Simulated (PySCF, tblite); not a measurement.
# CH₆B₃F₃Si: geometry, infrared bands and NMR shifts

Aim: predict the infrared bands and NMR shifts of CH₆B₃F₃Si (`BBB[SiH2]C(F)(F)F`).

Programs: tblite 0.8.0 and PySCF 2.14.0, with density-fitted response routines of our own. Each step states its level of theory. These are calculated values for one molecule in the gas phase, unless marked as measured. Atoms count from 0, in the outputs and in this text.

## (1) The starting structure

14 atoms, charge 0, multiplicity 1; geometry from: force field or distance geometry start.

Bonds of the start (Å): B0–B1 1.68, B1–B2 1.65, B2–Si3 1.95, Si3–C4 1.87, C4–F5 1.39, C4–F6 1.37, C4–F7 1.38, B0–H8 1.19, B0–H9 1.18, B1–H10 1.20, B2–H11 1.19, Si3–H12 1.47, Si3–H13 1.47.

## (2) Relaxing the molecule with GFN2-xTB

What the job is given:

```
{"job": {"kind": "relax", "xc": "GFN2-xTB", "basis": "xTB"}, "charge": 0, "multiplicity": 1}
B      2.837600     0.884400     0.551300
B      1.556900    -0.188000     0.741700
B      0.696100    -0.581100    -0.607200
Si    -1.169900    -1.087500    -0.343700
C     -2.191200     0.437300     0.036700
F     -1.653800     1.514400    -0.662400
F     -2.273600     0.700500     1.380100
F     -3.470000     0.295000    -0.474300
H      2.483400     2.021100     0.494800
H      3.569000     0.561300    -0.320800
H      1.682900    -0.968400     1.643800
H      0.858700     0.104700    -1.570200
H     -1.676500    -1.603100    -1.618400
H     -1.250300    -2.091100     0.726300
```

The run is started by

```bash
$ OMP_NUM_THREADS=1 python probes_run.py task.json out
```

This one command runs all jobs of the session in turn.

The program printed:

```text
step      E/eV     max force
  0    -672.27659    2.852
  1    -672.69683    2.091
  2    -673.15728    1.393
  3    -673.29413    0.710
  4    -673.36463    0.467
  5    -673.38546    0.387
  6    -673.41326    0.401
  7    -673.43156    0.477
  8    -673.45344    0.493
  9    -673.48090    0.440
 10    -673.51658    0.445
 11    -673.55143    0.500
 12    -673.58039    0.421
 13    -673.60054    0.376
 14    -673.61458    0.294
 15    -673.63101    0.480
 16    -673.65365    0.579
 17    -673.67719    0.438
 18    -673.69449    0.339
 19    -673.70801    0.311
 20    -673.72059    0.387
 21    -673.73544    0.386
 22    -673.75541    0.383
 23    -673.77355    0.320
 24    -673.78698    0.365
 25    -673.80102    0.425
 26    -673.81598    0.379
 27    -673.82864    0.407
 28    -673.84894    0.447
 29    -673.87000    0.381
 30    -673.88115    0.246
 31    -673.88686    0.248
 32    -673.89621    0.257
 33    -673.90170    0.381
 34    -673.90715    0.222
 35    -673.91197    0.179
 36    -673.91596    0.186
 37    -673.91953    0.213
 38    -673.92285    0.172
 39    -673.92490    0.098
 40    -673.92642    0.112
 41    -673.92822    0.130
 42    -673.93100    0.135
 43    -673.93467    0.157
 44    -673.93811    0.130
 45    -673.94064    0.148
 46    -673.94269    0.179
 47    -673.94514    0.191
 48    -673.94824    0.142
 49    -673.95204    0.153
 50    -673.95385    0.151
 51    -673.95762    0.150
 52    -673.96194    0.166
 53    -673.96648    0.131
 54    -673.96928    0.117
 55    -673.97137    0.116
 56    -673.97359    0.127
 57    -673.97644    0.160
 58    -673.97996    0.152
 59    -673.98334    0.152
 60    -673.98576    0.124
 61    -673.98719    0.111
 62    -673.98827    0.096
 63    -673.98953    0.083
 64    -673.99085    0.089
 65    -673.99223    0.102
 66    -673.99370    0.108
 67    -673.99541    0.132
 68    -673.99750    0.146
 69    -673.99988    0.124
 70    -674.00255    0.109
 71    -674.00491    0.093
 72    -674.00672    0.085
 73    -674.00833    0.096
 74    -674.01004    0.091
 75    -674.01203    0.114
 76    -674.01466    0.165
 77    -674.01757    0.188
 78    -674.02079    0.214
 79    -674.02424    0.164
 80    -674.02926    0.111
 81    -674.03109    0.119
 82    -674.03298    0.096
 83    -674.03409    0.080
 84    -674.03493    0.048
 85    -674.03539    0.054
 86    -674.03570    0.043
 87    -674.03589    0.044
 88    -674.03618    0.056
 89    -674.03654    0.071
 90    -674.03685    0.059
 91    -674.03702    0.028
 92    -674.03710    0.022
 93    -674.03718    0.025
 94    -674.03731    0.034
 95    -674.03749    0.040
 96    -674.03769    0.042
 97    -674.03783    0.030
 98    -674.03791    0.024
 99    -674.03796    0.022
100    -674.03802    0.019
101    -674.03810    0.023
102    -674.03821    0.024
103    -674.03830    0.018
104    -674.03835    0.013
105    -674.03837    0.013
106    -674.03839    0.012
107    -674.03842    0.014
108    -674.03848    0.028
109    -674.03858    0.043
110    -674.03872    0.047
111    -674.03883    0.032
112    -674.03887    0.011
113    -674.03888    0.006
```

Along the way: (not every step is listed)

| step | energy from step 0 (eV) | largest force (eV/Å) |
| --- | --- | --- |
| 0 | 0.0000 | 2.8522 |
| 1 | -0.4202 | 2.0914 |
| 2 | -0.8807 | 1.3929 |
| 3 | -1.0175 | 0.7101 |
| 4 | -1.0880 | 0.4668 |
| 5 | -1.1089 | 0.3866 |
| 6 | -1.1367 | 0.4006 |
| 7 | -1.1550 | 0.4774 |
| 8 | -1.1768 | 0.4934 |
| 18 | -1.4179 | 0.3394 |
| 28 | -1.5723 | 0.4472 |
| 38 | -1.6463 | 0.1716 |
| 48 | -1.6716 | 0.1419 |
| 58 | -1.7034 | 0.1523 |
| 68 | -1.7209 | 0.1460 |
| 78 | -1.7442 | 0.2145 |
| 88 | -1.7596 | 0.0563 |
| 98 | -1.7613 | 0.0240 |
| 108 | -1.7619 | 0.0285 |
| 109 | -1.7620 | 0.0433 |
| 110 | -1.7621 | 0.0465 |
| 111 | -1.7622 | 0.0319 |
| 112 | -1.7623 | 0.0112 |
| 113 | -1.7623 | 0.0061 |

Distances of close pairs at the start and the end, largest changes first:

| bond | before (Å) | after (Å) | change (Å) |
| --- | --- | --- | --- |
| Si3–C4 | 1.874 | 1.961 | +0.087 |
| B0–B1 | 1.681 | 1.618 | -0.063 |
| B1–B2 | 1.648 | 1.594 | -0.053 |
| C4–F7 | 1.384 | 1.347 | -0.037 |
| C4–F5 | 1.392 | 1.356 | -0.036 |
| B1–H10 | 1.199 | 1.174 | -0.026 |
| B0–H8 | 1.192 | 1.171 | -0.021 |
| C4–F6 | 1.371 | 1.353 | -0.019 |

The final coordinates are the input of the step that follows.

## (3) Harmonic vibrations with GFN2-xTB

What the job is given:

```
{"job": {"kind": "ir", "xc": "GFN2-xTB", "basis": "xTB"}, "charge": 0, "multiplicity": 1}
B      2.075717     1.134592     0.518326
B      1.755742    -0.449457     0.432209
B      0.786606    -1.034408    -0.690436
Si    -1.158436    -1.173922    -0.465295
C     -1.788032     0.616454     0.027549
F     -1.330407     1.573152    -0.817671
F     -1.362683     0.985349     1.257450
F     -3.128252     0.751054     0.043704
H      1.435905     1.848644     1.190000
H      2.969355     1.631123    -0.054408
H      2.297353    -1.109977     1.237133
H      1.201735    -1.358052    -1.742102
H     -2.046595    -1.452708    -1.609377
H     -1.708685    -1.962317     0.650752
```

The program printed:

```text
mode    cm-1     km/mol
  1     -19.0      0.09
  2      33.8      0.13
  3      66.1      1.43
  4     115.3      0.97
  5     150.0      0.58
  6     187.5      0.21
  7     196.8      1.65
  8     224.5      1.90
  9     354.3      3.05
 10     375.0     53.14
 11     412.5     48.68
 12     452.1      3.96
 13     457.7      5.34
 14     490.2      7.17
 15     560.3     13.36
 16     596.0     19.42
 17     610.0     10.53
 18     646.8     13.71
 19     678.4     76.86
 20     702.3     12.95
 21     725.5    254.23
 22     804.6    226.57
 23     815.9     70.90
 24     820.1    127.67
 25     910.7     31.43
 26    1004.8    202.72
 27    1022.7    192.76
 28    1061.3      0.82
 29    1134.1     93.46
 30    1142.3     34.35
 31    2188.9    400.79
 32    2213.9    192.94
 33    2588.2     87.93
 34    2591.2     50.17
 35    2621.3     94.50
 36    2649.1     79.04
```

Which atoms move in the most intense modes:

| cm⁻¹ | km/mol | atoms |
| --- | --- | --- |
| 726 | 254.2 | H12 26 %, H13 16 %, Si3 15 %, B2 11 % |
| 805 | 226.6 | H13 26 %, H12 25 %, H11 16 % |
| 820 | 127.7 | B0 27 %, H9 18 %, B1 17 %, H8 15 % |
| 1005 | 202.7 | C4 71 %, F5 18 % |
| 1023 | 192.8 | C4 71 %, F7 15 %, F6 11 % |
| 2189 | 400.8 | H12 75 %, H13 21 % |
| 2214 | 192.9 | H13 76 %, H12 21 % |
| 2621 | 94.5 | H9 69 %, H8 25 % |

## (4) NMR shieldings: PBE0/pcSseg-1

The job, as its differences from that of step 3:

```diff
@@ -1,2 +1,2 @@
-{"job": {"kind": "ir", "xc": "GFN2-xTB", "basis": "xTB"}, "charge": 0, "multiplicity": 1}
+{"job": {"kind": "nmr", "xc": "PBE0", "basis": "pcSseg-1"}, "charge": 0, "multiplicity": 1}
 B      2.075717     1.134592     0.518326
```

Level: GIAO PBE0/pcSseg-1 NMR shielding, non-relativistic, gas phase.

The program printed:

```text
coarse grid: 12952 points
cycle   1  E = -704.3973139928  dE =  7.317e-01  |g| = 8.416e-01  |ddm| = 3.286e+00
cycle   2  E = -704.2682528529  dE =  1.291e-01  |g| = 1.275e+00  |ddm| = 1.089e+00
cycle   3  E = -704.5234108966  dE = -2.552e-01  |g| = 4.739e-02  |ddm| = 6.386e-01
cycle   4  E = -704.5238898744  dE = -4.790e-04  |g| = 2.495e-02  |ddm| = 9.263e-02
cycle   5  E = -704.5240850592  dE = -1.952e-04  |g| = 4.071e-03  |ddm| = 3.587e-02
cycle   6  E = -704.5240896256  dE = -4.566e-06  |g| = 1.039e-03  |ddm| = 5.885e-03
final grid: 123808 points
cycle   7  E = -704.5855478551  dE = -4.919e-05  |g| = 6.544e-03  |ddm| = 2.466e-02
cycle   8  E = -704.5855444679  dE =  3.387e-06  |g| = 8.524e-03  |ddm| = 1.218e-02
cycle   9  E = -704.5855581656  dE = -1.370e-05  |g| = 8.022e-04  |ddm| = 5.737e-03
cycle  10  E = -704.5855583256  dE = -1.600e-07  |g| = 2.255e-04  |ddm| = 1.029e-03
cycle  11  E = -704.5855583385  dE = -1.293e-08  |g| = 5.071e-05  |ddm| = 3.167e-04
cycle  12  E = -704.5855583391  dE = -5.873e-10  |g| = 2.251e-05  |ddm| = 6.891e-05
converged SCF energy = -704.5855583391

GIAO shielding tensors (ppm)
atom      isotropic    diamagn.    paramagn.     s11        s22        s33       span
  0 B        2.009     195.812    -193.803   -113.170    -12.356    131.552    244.722
  1 B      -19.403     199.865    -219.268   -137.926      1.631     78.085    216.012
  2 B       -8.838     201.024    -209.862   -146.318    -21.949    141.753    288.071
  3 Si     423.343     879.382    -456.039    384.331    427.537    458.159     73.828
  4 C       44.025     246.528    -202.503     38.104     40.365     53.607     15.504
  5 F      231.588     476.798    -245.210    132.221    231.776    330.767    198.546
  6 F      230.837     476.719    -245.882    129.675    243.341    319.495    189.821
  7 F      228.912     470.688    -241.776    134.388    230.293    322.055    187.667
  8 H       21.896      29.763      -7.867      9.631     25.530     30.526     20.895
  9 H       21.957      29.483      -7.526     11.044     25.355     29.472     18.428
 10 H       19.524      28.966      -9.441      5.044     23.019     30.511     25.467
 11 H       19.785      29.606      -9.821      5.868     25.306     28.180     22.312
 12 H       27.349      27.805      -0.456     24.046     25.880     32.119      8.073
 13 H       27.034      27.983      -0.949     24.168     25.782     31.152      6.984
```

Wall time 42 s (1 thread of Arm Neoverse N1, shared host); peak memory 0.77 GiB.

The references, computed at this level on geometries of the same kind, shield at (ppm): ¹H TMS 31.72, ¹³C TMS 186.9, ²⁹Si TMS 349.2, ¹⁹F CFCl3 170.9, ¹¹B BF3·OEt2 100.1. Their shielding less the atom's gives the shift. The references are single molecules in the gas phase, so shifts against H2O, NH3, PH3, H3PO4 or CFCl3 are not on the usual liquid scales and can be off by tens of ppm. Atoms listed in one row are averaged.

| atoms | environment | σ (ppm) | δ (ppm) | δ scaled to CDCl3 |
| --- | --- | --- | --- | --- |
| C4 | CF3 carbon | 44.0 | 142.9 | 137.6 |
| H10 | hydrogen on a boron bonded to 2 B | 19.52 | 12.19 | – |
| H11 | hydrogen on a boron bonded to B, Si | 19.78 | 11.93 | – |
| H8, H9 | hydrogen on a boron bonded to B | 21.93 | 9.79 | – |
| H12, H13 | hydrogen on a silicon bonded to C, B | 27.19 | 4.53 | – |
| B1 | boron bonded to 2 B, H | -19.4 | 119.5 | – |
| B2 | boron bonded to B, Si, H | -8.8 | 108.9 | – |
| B0 | boron bonded to B, 2 H | 2.0 | 98.1 | – |
| Si3 | silicon bonded to C, B, 2 H | 423.3 | -74.2 | – |
| F5, F6, F7 | fluorine of a CF3 group | 230.4 | -59.5 | – |

The scaled column applies a straight-line fit of computed shieldings to shifts measured in CDCl3, and one for carbons that bear F (root-mean-square error 0.16 ppm for H, 1.9 ppm for C).

The run also stored atomic charges by several schemes (e):

| atoms | Mulliken | IAO | Hirshfeld | ESP fit |
| --- | --- | --- | --- | --- |
| B0 | -0.03 | -0.05 | 0.09 | 0.29 |
| B1 | -0.13 | -0.11 | 0.02 | -0.17 |
| B2 | -0.30 | -0.22 | 0.03 | 0.15 |
| Si3 | 0.49 | 0.59 | 0.26 | 0.22 |
| C4 | 0.53 | 0.57 | 0.17 | 0.26 |
| F5, F6, F7 | -0.28 | -0.29 | -0.10 | -0.15 |

Mayer bond orders: B0–B1 1.04, B1–B2 1.11, B2–Si3 0.91, Si3–C4 0.80, C4–F5 0.94, C4–F6 0.94, C4–F7 0.98.

## (5) Summary of results

| quantity | value |
| --- | --- |
| strongest single infrared mode (GFN2-xTB) | 2189 cm⁻¹, 401 km/mol |
| zero-point energy (GFN2-xTB) | 45.2 kcal/mol |
| ¹³C shifts against TMS (PBE0/pcSseg-1) | 142.9 ppm |
| ¹H shifts against TMS (PBE0/pcSseg-1, means over atoms taken as alike) | 12.19, 11.93, 9.79, 4.53 ppm |
| ¹¹B shifts against BF3·OEt2 (PBE0/pcSseg-1) | 119.5, 108.9, 98.1 ppm |
| ²⁹Si shifts against TMS (PBE0/pcSseg-1) | -74.2 ppm |
| ¹⁹F shifts against CFCl3 (PBE0/pcSseg-1, means over atoms taken as alike) | -59.5 ppm |

What this shows: Over 113 steps the energy fell by 1.762 eV; of the close pairs, Si3–C4 changed most, 1.874 to 1.961 Å. The lowest mode is slightly imaginary (19i cm⁻¹), a soft motion within the noise of the Hessian, so the minimum is not strictly shown. The strongest single mode, at 2189 cm⁻¹, moves mainly H12. Unscaled tight-binding wavenumbers are off by several per cent, some by more. Its intensities can rank the bands wrongly. At PBE0/pcSseg-1: The widest tensor belongs to B2: span 288 ppm, with a paramagnetic part of -210 ppm.
